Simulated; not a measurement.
two structures of Sb, a comparison of enthalpies under pressure

Program: an electronic-structure code, Python API.

Interactive session:
```pycon
>>> import warnings
>>> import dft as az
>>> import numpy as np
>>> params = {
...     'ecut': 520,
...     'kspacing': 0.27,
...     'occupations': 'fermi_dirac',
...     'sigma': 0.1,
... }
>>> def hcp(A, a):
...     return (
...         az.Lattice.from_parameters(a, a, 1.633 * a, alpha=90, beta=90, gamma=120)
...         .space_group(194)
...         .atom(A, (1 / 3, 2 / 3, 0.25))
...     )
...
>>> def bcc(a_site, a):
...     return (
...         az.Lattice.bcc(a)
...         .space_group(229)
...         .atom(a_site, (0, 0, 0))
...         .primitive()
...     )
...
>>> def ground_state(name, crystal, pressure=0.0):
...     calc = (
...         crystal.calculation()
...         .functional(az.Functional.PBE)
...         .basis(params['ecut'])
...         .kpoints(spacing=params['kspacing'])
...         .occupations(params['occupations'], width=params['sigma'])
...     )
...     calc = calc.relax(force_tolerance=0.02, cell=True, pressure=pressure)
...     return calc.run()
...
>>> def volume_per_atom(outcome):
...     return abs(np.linalg.det(outcome.lattice.cell_ang)) / len(outcome.lattice.sites)
...
>>> warnings.simplefilter('ignore', az.DeckWarning)
>>> phases = {}
>>> phases['hcp'] = hcp('Sb', 3.5)
>>> phases['bcc'] = bcc('Sb', 3.92)
>>> pressures = [0, 10, 20, 30]
>>> enthalpy, volume = {name: [] for name in phases}, {name: [] for name in phases}
>>> for p in pressures:
...     for name, crystal in phases.items():
...         o = ground_state(name, crystal, pressure=p)
...         volume[name].append(volume_per_atom(o))
...         enthalpy[name].append(o.report['energy_sigma0_ev'] / len(o.lattice.sites) + p * volume[name][-1] / 160.21766)
...

>>> gap = np.array(enthalpy['bcc']) - np.array(enthalpy['hcp'])
>>> rows = [(p, va, vb, 1000 * d) for p, va, vb, d in zip(pressures, volume['hcp'], volume['bcc'], gap)]
>>> print('| P (GPa) | V hcp (A^3/atom) | V bcc (A^3/atom) | H(bcc) - H(hcp) (meV/atom) |')
| P (GPa) | V hcp (A^3/atom) | V bcc (A^3/atom) | H(bcc) - H(hcp) (meV/atom) |
>>> print('| --- | --- | --- | --- |')
| --- | --- | --- | --- |
>>> for row in rows:
...     print(f'| {row[0]:d} | {row[1]:.3f} | {row[2]:.3f} | {row[3]:+.1f} |')
...
| 0 | 27.292 | 27.191 | -74.4 |
| 10 | 24.077 | 24.112 | -73.9 |
| 20 | 22.208 | 22.218 | -71.7 |
| 30 | 20.880 | 20.859 | -72.4 |
>>> crossings = [p0 - g0 * (p1 - p0) / (g1 - g0) for p0, p1, g0, g1 in zip(pressures, pressures[1:], gap, gap[1:]) if g0 * g1 < 0]
>>> print('crossing near', [round(float(p), 1) for p in crossings], 'GPa') if crossings else print('no crossing in this range')
no crossing in this range
```

What to keep in mind:
- At a fixed pressure a relaxation lowers the enthalpy F + PV, while F alone can rise.
- For the metals among these phases the mesh is modest: differences between phases can be off by up to 40 meV an atom.
- Only these two structures are compared, at zero temperature and with their symmetry kept; either may be hypothetical, and another phase may be lower than both. Differences under about 40 meV an atom lie within the error of mesh and functional.
- The cells are prototypes set up for this calculation and needn't exist.
- Run time: 60 s on 1 thread of Arm Neoverse V2, with other jobs on the host, peak memory 0.44 GiB.

(Lines on the test bed's own set-up are left out of the output.)
